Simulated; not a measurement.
# Monolayer Mo2NO2 (M2XT2-fcc type, a generated structure): relaxation and tunnelling images, part 2 of 3

Aim: relax monolayer Mo2NO2 (M2XT2-fcc type, a generated structure), then simulate its STM images at several biases.

DFT PBE+D3(BJ), scalar-relativistic, plane waves, PAW. The steps go on from the part before.

### 4 Relaxing the atoms

Contents of input.yaml:

```yaml
crystal:
  lattice:
    - [3.1411964889, 0.0, 0.0]
    - [-1.5705982444, 2.7203559577, 0.0]
    - [0.0, 0.0, 22.1696636722]
  atoms:
    - { symbol: Mo, position: [0.3333333333, 0.6666666667, 0.5471146565] }
    - { symbol: Mo, position: [0.6666666667, 0.3333333333, 0.4528853459] }
    - { symbol: "N", position: [0.0, 0.0, 0.5000000026] }
    - { symbol: O, position: [0.6666666667, 0.3333333333, 0.5940398495] }
    - { symbol: O, position: [0.3333333333, 0.6666666667, 0.4059601505] }
basis:
  ecutwfc: 420.0
  fft_grid_basis: typed
kpoints:
  mp_grid: { grid: [9, 9, 1] }
hamiltonian:
  xc: pbe
  dispersion: d3bj
  pseudopotentials: { kind: paw }
scf:
  occupations: { method: gaussian, width: 0.05 }
output:
  forces: true
  eigenvalues: true
efield:
  axis: 3
  dipole_correction: true
  ramp_width: 0.04
relax:
  adjacent_minimum: "off"
  f_tol: 0.04
  max_steps: 40
```

On the command line:

```bash
dft run input.yaml --threads 1 --pin off --max-ram 2211MiB --backend cpu --events-out ev --progress --plain --runs-dir out
```

Log:

```text
Warning: RAYON_NUM_THREADS=1 ignored (pool sized by the plan → 1); use --threads N
Engine: dft, aarch64-unknown-linux-gnu
Pseudopotentials: kind: paw
Pseudopotential: Mo, paw, valence charge 14, recommended cutoff 420 eV (normal), Mo.paw
Pseudopotential: N, paw, valence charge 5, recommended cutoff 420 eV (normal), N.paw
Pseudopotential: O, paw, valence charge 6, recommended cutoff 420 eV (normal), O.paw
Functional definition: PBE
  parameter kappa = 0.804
  parameter beta = 0.06672455060314922
  exchange = pbe_x(kappa = kappa, mu = beta*pi^2/3)
  correlation = pbe_c(beta = beta)
Crystal: 5 atoms, lattice volume = 189.444 Å³
Basis set: ecut = 420 eV, 3675 PW (Γ), exchange–correlation on 48×48×300 points (8 copies of the dense FFT grid, shifted against one another)
Bands: 28, of which v1, the nominal top of the filled ones, is band 23 counted from 1 (22 counted from 0)
Symmetry: 6 space group operations
k-points: 12 of 81 (time reversal used)
Non-local potential: Mo, projectors of the file, l = 0: 3, l = 1: 2, l = 2: 2, l = 3: 1
Non-local potential: N, projectors of the file, l = 0: 2, l = 1: 2, l = 2: 1
Non-local potential: O, projectors of the file, l = 0: 2, l = 1: 2, l = 2: 1
PAW form: soft (Blöchl's): semilocal exchange-correlation on the pseudo side does not see the compensation charge
PAW one-centre angular grid: Mo, 590 points (default); XC on 64 Gauss nodes
PAW one-centre angular grid: N, 110 points (default); XC on 64 Gauss nodes
PAW one-centre angular grid: O, 110 points (default); XC on 64 Gauss nodes
Initial density: superposition of atomic densities (neutral atoms: chi_scale 0, normalization atom), corrected by the library's trained network
Initial wavefunctions: pseudopotential atomic-orbital guess
Functional: x = pbe(κ = 0.804, μ = 0.2195149727645171), c = pbe(β = 0.06672455060314922)
SCF iter   1: F=—  HF=-11432.388117 eV  |F-HF|=—  |Δ(HF+E_count)|=         —  Δρ=6.62e-3  dr2=5.75e-2  ethr=1.77e-3  p=0.000 e·Å  D=1.50e-8 V/Å  ΔV_dip=-0.00 eV  dr2_dipole=2.89e-8  V_vac-E_F(+/−)=6.00/6.00 eV  ⟨swp⟩=10.6  Hψ=2053  notcnv=0
efield: sawtooth ramp at fractional position 0.9800 (placed from the atoms, in the widest stretch of the axis that holds none; the zero of the levels goes with the place), width 0.0400; the density the first Hamiltonian is built on has a dipole p = 0.000 e·Å; the dipole correction subtracts the counter field D = 1.50e-8 V/Å, which shifts the + side's vacuum level by -0.00 eV against the − side's; the planar-averaged density in the ramp window peaks in size at 9.0e-6 e/Å³
preconditioner: auto → LDOS  [insulator: Δε(μ)=0.241 eV  Ē_g=9.327 eV  σ=0.050 eV  W_gap=0.90  n_scr=14 (ndim 8)  ℏωp=14.5 eV  f_vac=0.697  D(μ)=2.09/eV (n_scr^D=8)  ε∞_Penn≈3.4  β→1.0]
SCF iter   2: F=—  HF=-11432.388628 eV  |F-HF|=—  |Δ(HF+E_count)|=   5.11e-4  Δρ=4.28e-3  dr2=2.80e-2  ethr=1.28e-4  p=0.000 e·Å  D=1.35e-6 V/Å  ΔV_dip=-0.00 eV  dr2_dipole=1.44e-7  V_vac-E_F(+/−)=5.96/5.96 eV  ⟨swp⟩=3.2  Hψ=834  notcnv=0  defer=12
SCF iter   3: F=—  HF=-11432.382178 eV  |F-HF|=—  |Δ(HF+E_count)|=   6.45e-3  Δρ=1.54e-3  dr2=3.80e-3  ethr=6.22e-5  p=-0.000 e·Å  D=-1.20e-5 V/Å  ΔV_dip=0.00 eV  dr2_dipole=3.56e-8  V_vac-E_F(+/−)=6.04/6.04 eV  ⟨swp⟩=3.3  Hψ=799  notcnv=0  defer=12
SCF iter   4: F=—  HF=-11432.381519 eV  |F-HF|=—  |Δ(HF+E_count)|=   6.59e-4  Δρ=2.58e-4  dr2=2.38e-4  ethr=8.44e-6  p=0.000 e·Å  D=1.62e-6 V/Å  ΔV_dip=-0.00 eV  dr2_dipole=4.35e-9  V_vac-E_F(+/−)=6.05/6.05 eV  ⟨swp⟩=2.0  Hψ=496  notcnv=0  defer=12
iter 5 did not close the SCF: its close was put off for the readings that it lacked (scf_convergence_deferred on its scf_iter line)
SCF iter   5: F=-11432.381514 eV  HF=-11432.381503 eV  |F-HF|=1.06e-5  |Δ(HF+E_count)|=   1.58e-5  Δρ=9.17e-5  dr2=8.63e-6  ethr=5.28e-7  p=-0.000 e·Å  D=-1.68e-6 V/Å  ΔV_dip=0.00 eV  dr2_dipole=4.27e-10  V_vac-E_F(+/−)=6.04/6.04 eV  ⟨swp⟩=3.8  Hψ=717  notcnv=0  defer=12
SCF iter   6: F=-11432.381518 eV  HF=-11432.381515 eV  |F-HF|=2.75e-6  |Δ(HF+E_count)|=   1.26e-5  Δρ=2.31e-5  dr2=4.01e-7  ethr=1.92e-8  p=0.000 e·Å  D=8.94e-7 V/Å  ΔV_dip=-0.00 eV  dr2_dipole=2.03e-10  V_vac-E_F(+/−)=6.04/6.04 eV  ⟨swp⟩=9.9  Hψ=1667  notcnv=0
SCF 1 converged in 6 iterations: F = -11432.381518 eV  dr2 = 4.01e-7
relax step   1: F+E_penalty+E_count = -11432.38151822 eV  Δ(F+E_penalty+E_count) = +0.000e0 eV  max|allowed force component| = 2.016e-2 eV/Å  Δτ_max = 0.0000 Å  (6 SCF iters, dr2 threshold 4.00e-5 eV, accepted)
Initial density: handed on by an earlier stage of this run
Initial wavefunctions: those handed on with the density
iter 1 solved again at ethr=8.91e-10 eV; its pass at ethr=3.10e-3 eV (dr2=4.01e-7 eV) is discarded
SCF iter   1: F=—  HF=-11432.381539 eV  |F-HF|=—  |Δ(HF+E_count)|=         —  Δρ=2.31e-5  dr2=4.02e-7  ethr=8.91e-10  p=0.000 e·Å  D=8.94e-7 V/Å  ΔV_dip=-0.00 eV  dr2_dipole=2.02e-10  V_vac-E_F(+/−)=6.04/6.04 eV  ⟨swp⟩=1.0  Hψ=960  notcnv=0
efield: sawtooth ramp at fractional position 0.9800 (handed on by an earlier solve), width 0.0400; the density the first Hamiltonian is built on has a dipole p = 0.000 e·Å; the dipole correction subtracts the counter field D = 8.94e-7 V/Å, which shifts the + side's vacuum level by -0.00 eV against the − side's; the planar-averaged density in the ramp window peaks in size at 9.2e-7 e/Å³
preconditioner: auto → LDOS  [insulator: Δε(μ)=0.243 eV  Ē_g=9.276 eV  σ=0.050 eV  W_gap=0.84  n_scr=14 (ndim 8)  ℏωp=14.5 eV  f_vac=0.697  D(μ)=1.88/eV (n_scr^D=8)  ε∞_Penn≈3.5  β→1.0]
SCF iter   2: F=—  HF=-11432.381518 eV  |F-HF|=—  |Δ(HF+E_count)|=   2.07e-5  Δρ=1.05e-5  dr2=3.54e-7  ethr=8.91e-10  p=-0.000 e·Å  D=-1.81e-6 V/Å  ΔV_dip=0.00 eV  dr2_dipole=9.11e-10  V_vac-E_F(+/−)=6.04/6.04 eV  ⟨swp⟩=3.0  Hψ=718  notcnv=0
SCF iter   3: F=—  HF=-11432.381518 eV  |F-HF|=—  |Δ(HF+E_count)|=   1.64e-7  Δρ=8.45e-6  dr2=1.97e-7  ethr=7.86e-10  p=0.000 e·Å  D=1.69e-6 V/Å  ΔV_dip=-0.00 eV  dr2_dipole=9.04e-10  V_vac-E_F(+/−)=6.04/6.04 eV  ⟨swp⟩=2.1  Hψ=500  notcnv=0
SCF iter   4: F=-11432.381518 eV  HF=-11432.381518 eV  |F-HF|=1.09e-11  |Δ(HF+E_count)|=   4.39e-8  Δρ=3.03e-6  dr2=3.29e-8  ethr=2.22e-10  p=0.000 e·Å  D=2.67e-7 V/Å  ΔV_dip=-0.00 eV  dr2_dipole=1.84e-11  V_vac-E_F(+/−)=6.04/6.04 eV  ⟨swp⟩=4.8  Hψ=1410  notcnv=0
SCF 2 converged in 4 iterations: F = -11432.381518 eV  dr2 = 3.29e-8
relax step   2: F+E_penalty+E_count = -11432.38151835 eV  Δ(F+E_penalty+E_count) = -1.358e-7 eV  max|allowed force component| = 2.019e-2 eV/Å  Δτ_max = 0.0000 Å  (4 SCF iters, accepted)
SCF converged after 4 iterations
Free energy (F): -11432.381518 eV
Harris-Foulkes:  -11432.381518 eV  (|F-HF|=1.09e-11)
Internal energy: -11432.379172 eV  (E = F + TS)
E sigma→0 (E₀):  -11432.380345 eV
Entropy (-TS):   -0.002346 eV (-0.469 meV/atom)
Fermi energy:    0.160215 eV
Dipole field:    D = -0.000006 V/Å  (p = -0.000006 e·Å, saw-weighted, corrected)
Work function:   Φ+ = 6.0397 eV   Φ− = 6.0396 eV
Levels:          The Fermi level and band energies are counted from a zero that moves with the ramp; work functions are not
--- Per-component energies (eV) ---
  E_band       = -893.199485
  E_kinetic    = 1365.149507
  E_local      = -50223.108285  (includes V_loc(G=0)·N_el)
  E_nonlocal   = 425.758022
  E_hartree    = 24319.072138
  E_xc         = -574.589849
  E_vxc        = -722.768374  (∫ρ·V_xc dr)
  E_paw        = -6844.576731  (= ΣΔE_a)
  E_vpaw       = -376.400051  (= ΣTr[D̂ρ^β])
  E_aug_tail   = 0.005023  (compensation charges beyond the density's cutoff)
  E_efield     = 0.000000  (sawtooth field / dipole correction)
  E_vefield    = 0.000000  (∫n·V_field dr)
  E_ewald      = 20101.113015
  E_disp       = -1.202011  (pairwise vdW)
  E_smearing   = -0.002346  (= −TS)
  E_closure    = 0.000000  (closes the sum)
  Σ components = -11432.381518   (vs F -11432.381518, Δ=0.00e0)
--- Forces (eV/Å), atoms counted from 1 ---
  atom   1  Mo     0.00000000     0.00000000     0.02018983
  atom   2  Mo     0.00000000    -0.00000000    -0.02019421
  atom   3  N      0.00000000     0.00000000     0.00000248
  atom   4  O     -0.00000000     0.00000000    -0.01216711
  atom   5  O      0.00000000    -0.00000000     0.01216897
  max |Σ_I F_I| component: 4.48e-8 eV/Å
--- Band table (eV; the first three rows and the last of 12) ---
  k-point 0: bands = ["-62.2179", "-62.0595", "-36.6566", "-36.1423", "-36.1423", "-35.9924", "-35.9924", "-35.9048", "-19.1804", "-18.7427", "-16.0833", "-8.1154", "-7.8949", "-7.8949", "-5.1791", "-5.1791", "-4.5244", "-2.9307", "-2.9307", "-2.9064", "-2.4016", "-2.4016", "-0.2439", "0.8112", "0.8112", "1.6893", "2.6263", "2.6263"]
  k-point 1: bands = ["-62.2079", "-62.0579", "-36.6407", "-36.2325", "-36.1673", "-36.0396", "-35.9932", "-35.8839", "-19.0461", "-18.7017", "-16.2081", "-7.9637", "-7.7503", "-7.7422", "-5.4805", "-5.0930", "-4.3001", "-3.9371", "-3.6128", "-2.7131", "-1.8302", "-1.6520", "-0.4434", "0.9269", "1.1382", "1.7402", "2.4794", "2.6413"]
  k-point 2: bands = ["-62.1813", "-62.0552", "-36.6191", "-36.4167", "-36.2245", "-36.1363", "-36.0009", "-35.8737", "-18.7583", "-18.6170", "-16.4133", "-7.6769", "-7.4189", "-7.3784", "-5.8635", "-4.9863", "-4.9634", "-4.0544", "-3.7970", "-3.0401", "-1.6979", "-0.9625", "-0.0853", "1.3374", "1.3907", "1.8281", "2.5864", "2.7530"]
  k-point 11: bands = ["-62.0829", "-62.0829", "-36.6197", "-36.5961", "-36.5961", "-36.2077", "-35.9954", "-35.9954", "-18.4291", "-18.4291", "-16.3765", "-7.3071", "-7.3071", "-6.2615", "-5.9675", "-5.4361", "-4.3220", "-4.3220", "-3.9707", "-3.9707", "-0.7542", "-0.7542", "-0.6116", "1.6354", "1.6354", "2.2585", "3.9241", "3.9552"]
--- Relaxed structure (2 steps of the walk, 2 accepted, 0 SCFs on fresh bases) ---
  F+E_penalty+E_count = -11432.38151835 eV   max|allowed force component| = 2.019e-2 eV/Å
  atoms:
    - { symbol: Mo, position: [0.33333333333333326, 0.6666666666666666, 0.5471146564999999] }
    - { symbol: Mo, position: [0.6666666666666666, 0.3333333333333333, 0.4528853458999999] }
    - { symbol: N, position: [0.0, 0.0, 0.5000000025999999] }
    - { symbol: O, position: [0.6666666666666666, 0.3333333333333333, 0.5940398494999999] }
    - { symbol: O, position: [0.33333333333333326, 0.6666666666666666, 0.40596015049999995] }
```

Wall time 14 s (1 thread of Arm Neoverse V1, shared host); peak memory 0.39 GiB.

Step by step:

| step | E - E(step 1) (eV/cell) | largest force component (eV/Å) |
| --- | --- | --- |
| 1 | 0.0000 | 0.0202 |
| 2 | 0.0000 | 0.0202 |

Step 1 is the start.

From the log: work function 6.04 eV.

### 5 Densities by energy window

The windows are in eV from the zero of bias; a denser mesh resolves them.

input.yaml: that of step 4 with these lines changed.

```diff
@@ -15,3 +15,3 @@
 kpoints:
-  mp_grid: { grid: [9, 9, 1] }
+  mp_grid: { grid: [27, 27, 1] }
 hamiltonian:
@@ -25,2 +25,16 @@
   eigenvalues: true
+  band_densities:
+    - { e_range: [-2.0, -1.0] }
+    - { e_range: [-1.0, -0.5] }
+    - { e_range: [-0.5, -0.25] }
+    - { e_range: [-0.25, 0.0] }
+    - { e_range: [0.0, 0.25] }
+    - { e_range: [0.25, 0.5] }
+    - { e_range: [0.5, 1.0] }
+    - { e_range: [1.0, 1.5] }
+  band_residual_tolerance: 1.0e-05
+  write_potential: true
+  elf: true
+  write_density: true
+  volumetric_format: npy
 efield:
@@ -29,5 +43,7 @@
   ramp_width: 0.04
-relax:
-  adjacent_minimum: "off"
-  f_tol: 0.04
-  max_steps: 40
+checkpoint:
+  read: start.run
+  write: ck
+  compress: false
+  write_wavefunctions: false
+  write_every: 100000
```

On the command line:

```bash
dft run input.yaml --threads 1 --pin off --max-ram 2211MiB --backend cpu --events-out ev --progress --plain --runs-dir out
```

Log:

```text
Warning: RAYON_NUM_THREADS=1 ignored (pool sized by the plan → 1); use --threads N
[... 10 set-up lines as earlier in the session ...]
Crystal: 5 atoms, lattice volume = 189.444 Å³
Basis set: ecut = 420 eV, 3675 PW (Γ), exchange–correlation on 48×48×300 points (8 copies of the dense FFT grid, shifted against one another)
Bands: 28, of which v1, the nominal top of the filled ones, is band 23 counted from 1 (22 counted from 0)
[... 1 set-up line as earlier in the session ...]
k-points: 75 of 729 (time reversal used)
[... 7 set-up lines as earlier in the session ...]
Initial density: read from a saved state, or passed on in memory by an earlier SCF of this step, an earlier step, the calling program or the single point that the run made first
[... 2 set-up lines as earlier in the session ...]
iter 1 solved again at ethr=6.77e-7 eV; its pass at ethr=3.10e-3 eV (dr2=3.04e-4 eV) is discarded
SCF iter   1: F=—  HF=-11432.370762 eV  |F-HF|=—  |Δ(HF+E_count)|=         —  Δρ=2.19e-4  dr2=7.63e-5  ethr=6.77e-7  p=0.000 e·Å  D=2.67e-7 V/Å  ΔV_dip=-0.00 eV  dr2_dipole=1.14e-11  V_vac-E_F(+/−)=6.09/6.09 eV  ⟨swp⟩=4.0  Hψ=19538  notcnv=0
efield: sawtooth ramp at fractional position 0.9800 (handed on by an earlier solve), width 0.0400; the density the first Hamiltonian is built on has a dipole p = 0.000 e·Å; the dipole correction subtracts the counter field D = 2.67e-7 V/Å, which shifts the + side's vacuum level by -0.00 eV against the − side's; the planar-averaged density in the ramp window peaks in size at 9.5e-7 e/Å³
preconditioner: auto → LDOS  [metal: Δε(μ)=0.032 eV  Ē_g=9.275 eV  σ=0.050 eV  W_gap=0.35  n_scr=14 (ndim 8)  ℏωp=14.5 eV  f_vac=0.697  D(μ)=2.87/eV (n_scr^D=10)  β→1.0]
SCF iter   2: F=—  HF=-11432.370592 eV  |F-HF|=—  |Δ(HF+E_count)|=   1.70e-4  Δρ=1.77e-4  dr2=6.58e-5  ethr=1.70e-7  p=-0.000 e·Å  D=-2.35e-7 V/Å  ΔV_dip=0.00 eV  dr2_dipole=1.70e-11  V_vac-E_F(+/−)=6.08/6.08 eV  ⟨swp⟩=2.3  Hψ=3878  notcnv=0
SCF iter   3: F=—  HF=-11432.370586 eV  |F-HF|=—  |Δ(HF+E_count)|=   6.07e-6  Δρ=3.03e-5  dr2=1.88e-6  ethr=1.46e-7  p=0.000 e·Å  D=1.09e-7 V/Å  ΔV_dip=-0.00 eV  dr2_dipole=1.52e-12  V_vac-E_F(+/−)=6.08/6.08 eV  ⟨swp⟩=2.7  Hψ=3824  notcnv=0
SCF iter   4: F=-11432.370586 eV  HF=-11432.370586 eV  |F-HF|=3.77e-7  |Δ(HF+E_count)|=   4.52e-8  Δρ=5.58e-6  dr2=3.56e-8  ethr=2.22e-10  p=0.000 e·Å  D=2.34e-8 V/Å  ΔV_dip=-0.00 eV  dr2_dipole=2.73e-14  V_vac-E_F(+/−)=6.08/6.08 eV  ⟨swp⟩=18.6  Hψ=23307  notcnv=0
SCF 1 converged in 4 iterations: F = -11432.370586 eV  dr2 = 3.56e-8
NSCF: frozen V_eff on 47 k-points
efield: sawtooth ramp at fractional position 0.9800 (kept from the solve that this one continues, or follows in the run), width 0.0400; the density the first Hamiltonian is built on has a dipole p = 0.000 e·Å; the dipole correction subtracts the counter field D = 2.34e-8 V/Å, which shifts the + side's vacuum level by -0.00 eV against the − side's; the planar-averaged density in the ramp window peaks in size at 9.4e-7 e/Å³
WARN: The output density's exchange-correlation potential varies sharply where the density is thin. Do not read a vacuum level from v_tot or v_xc, or from such a field of the output density. On a cell that repeats whose density bears no net charge and no dipole along the vacuum's axis use v_es (v_loc + v_h of the components); under efield.dipole_correction with no amplitude use v_es + v_field, which holds any external_charges[].barrier, or the levels of the report's work_function block, which leave it out; under a non-zero efield.amplitude the vacuum is tilted and has no level; on a cell that repeats and bears such a dipole with no correction it is tilted too, and efield.dipole_correction with no amplitude gives each side of its ramp a level where efield: is served; in a cell that repeats whose density bears a net charge (total_charge, or a fill off its count) it is curved and has none; of a slab under crystal.periodic whose density bears no net charge use v_es, which has a level on each side, short of where the two are joined; of another it falls or rises all the way out and has none; of a slab beside external_charges read slab_vacuum_level instead, which it has where they leave it neutral. The grid or the basis barely resolves most such structure, and the values can differ between equally converged runs; as a rule a tighter scf.convergence.dr2_threshold does not remove it. Where the density itself ripples (under the LDA too) a higher basis.ecutwfc lessens it. The files hold the spikes' plane waves up to the density's cutoff. Files: v_tot_of_output_density and the like, and their columns of v_z.tsv (output.write_potential); v_xc_of_output_density and the like, and their columns of v_comp_z.tsv (output.write_potential_components). Measured: with its Gaussian average of σ = 0.25 Å subtracted twice, the exchange-correlation potential is over 0.1 eV at 102 of the grid points where the equally averaged density (valence and model cores) is under 1e-3 e/Å³, and 0.203 eV at the most among them, at an averaged density of 4.2e-7 e/Å³. The input density's (outcome.potential() and, of a run that writes arrays, v_tot and v_xc) is over 0.1 eV, so measured, at 3451 points of its own thin density, 0.297 eV at the most. See output.write_potential in the manual, Limitations
SCF converged after 4 iterations
Free energy (F): -11432.370586 eV
Harris-Foulkes:  -11432.370586 eV  (|F-HF|=3.77e-7)
Internal energy: -11432.367003 eV  (E = F + TS)
E sigma→0 (E₀):  -11432.368794 eV
Entropy (-TS):   -0.003584 eV (-0.717 meV/atom)
Fermi energy:    0.115294 eV
Dipole field:    D = -0.000000 V/Å  (p = -0.000000 e·Å, saw-weighted, corrected)
Work function:   Φ+ = 6.0833 eV   Φ− = 6.0833 eV
Levels:          The Fermi level and band energies are counted from a zero that moves with the ramp; work functions are not
--- Per-component energies (eV) ---
  E_band       = -892.979523
  E_kinetic    = 1365.190153
  E_local      = -50223.402404  (includes V_loc(G=0)·N_el)
  E_nonlocal   = 425.791173
  E_hartree    = 24319.319525
  E_xc         = -574.590742
  E_vxc        = -722.769411  (∫ρ·V_xc dr)
  E_paw        = -6844.590733  (= ΣΔE_a)
  E_vpaw       = -376.417151  (= ΣTr[D̂ρ^β])
  E_aug_tail   = 0.005023  (compensation charges beyond the density's cutoff)
  E_efield     = 0.000000  (sawtooth field / dipole correction)
  E_vefield    = 0.000000  (∫n·V_field dr)
  E_ewald      = 20101.113015
  E_disp       = -1.202011  (pairwise vdW)
  E_smearing   = -0.003584  (= −TS)
  E_closure    = -0.000000  (closes the sum)
  Σ components = -11432.370586   (vs F -11432.370586, Δ=0.00e0)
--- Forces (eV/Å), atoms counted from 1 ---
  atom   1  Mo     0.00000000     0.00000000    -0.00393767
  atom   2  Mo    -0.00000000    -0.00000000     0.00393735
  atom   3  N     -0.00000000    -0.00000000    -0.00000040
  atom   4  O      0.00000000     0.00000000    -0.01634566
  atom   5  O     -0.00000000    -0.00000000     0.01634633
  max |Σ_I F_I| component: 4.31e-8 eV/Å
--- Band table (eV; the first three rows and the last of 75) ---
  k-point 0: bands = ["-62.2106", "-62.0521", "-36.6527", "-36.1339", "-36.1339", "-35.9839", "-35.9839", "-35.9009", "-19.1783", "-18.7412", "-16.0794", "-8.1115", "-7.8900", "-7.8900", "-5.1758", "-5.1758", "-4.5226", "-2.9285", "-2.9285", "-2.9041", "-2.3964", "-2.3964", "-0.2403", "0.8170", "0.8170", "1.6926", "2.6313", "2.6313"]
  k-point 1: bands = ["-62.2095", "-62.0519", "-36.6507", "-36.1454", "-36.1368", "-35.9895", "-35.9839", "-35.8974", "-19.1624", "-18.7363", "-16.0949", "-8.0937", "-7.8731", "-7.8719", "-5.2185", "-5.1649", "-4.4967", "-3.1387", "-3.0853", "-2.8680", "-2.2334", "-2.2316", "-0.2893", "0.8275", "0.8734", "1.6988", "2.6043", "2.6346"]
  k-point 2: bands = ["-62.2061", "-62.0514", "-36.6451", "-36.1774", "-36.1455", "-36.0058", "-35.9840", "-35.8889", "-19.1161", "-18.7221", "-16.1388", "-8.0417", "-7.8237", "-7.8195", "-5.3306", "-5.1343", "-4.4201", "-3.5209", "-3.3525", "-2.7815", "-1.9985", "-1.9415", "-0.3855", "0.8628", "1.0028", "1.7166", "2.5410", "2.6418"]
  k-point 74: bands = ["-62.0756", "-62.0756", "-36.6114", "-36.5891", "-36.5891", "-36.1992", "-35.9902", "-35.9902", "-18.4275", "-18.4275", "-16.3717", "-7.3027", "-7.3027", "-6.2564", "-5.9649", "-5.4333", "-4.3195", "-4.3195", "-3.9688", "-3.9688", "-0.7504", "-0.7504", "-0.6059", "1.6412", "1.6412", "2.2646", "3.9296", "3.9602"]
--- Band densities, each state counted as filled ---
  window                                       electrons  max residual (eV)  cut levels
  e_range: [-2, -1]                             2.238683             2.9e-9           0
  e_range: [-1, -0.5]                           1.300412             3.5e-9           0
  e_range: [-0.5, -0.25]                        0.743484             3.5e-9           0
  e_range: [-0.25, 0]                           0.526749             3.4e-9           0
  e_range: [0, 0.25]                            1.053498             4.6e-6           0
  e_range: [0.25, 0.5]                          0.000000                  -           0
  e_range: [0.5, 1]                             0.285322             3.5e-6           0
  e_range: [1, 1.5]                             2.995885             3.5e-6           0
```

It took 81 s on 1 thread of Arm Neoverse V1, shared host; peak memory 0.57 GiB.

This gives work function 6.08 eV.

band_densities.tsv:

```
# window	n_electrons	max_residual_ev	n_cut_levels
# fermi_ev = 0.115294
# range_zeros_ev = 0.115294
# range_zeros_ev: from where a range's energies are measured, in spin up and in spin down where the run solves two channels
e_range_-2_-1	2.238683	2.948e-9	0
e_range_-1_-0.5	1.300412	3.506e-9	0
e_range_-0.5_-0.25	0.743484	3.450e-9	0
e_range_-0.25_0	0.526749	3.423e-9	0
e_range_0_0.25	1.053498	4.595e-6	0
e_range_0.25_0.5	0.000000	-	0
e_range_0.5_1	0.285322	3.508e-6	0
e_range_1_1.5	2.995885	3.490e-6	0
```

[end of part 2 of 3]
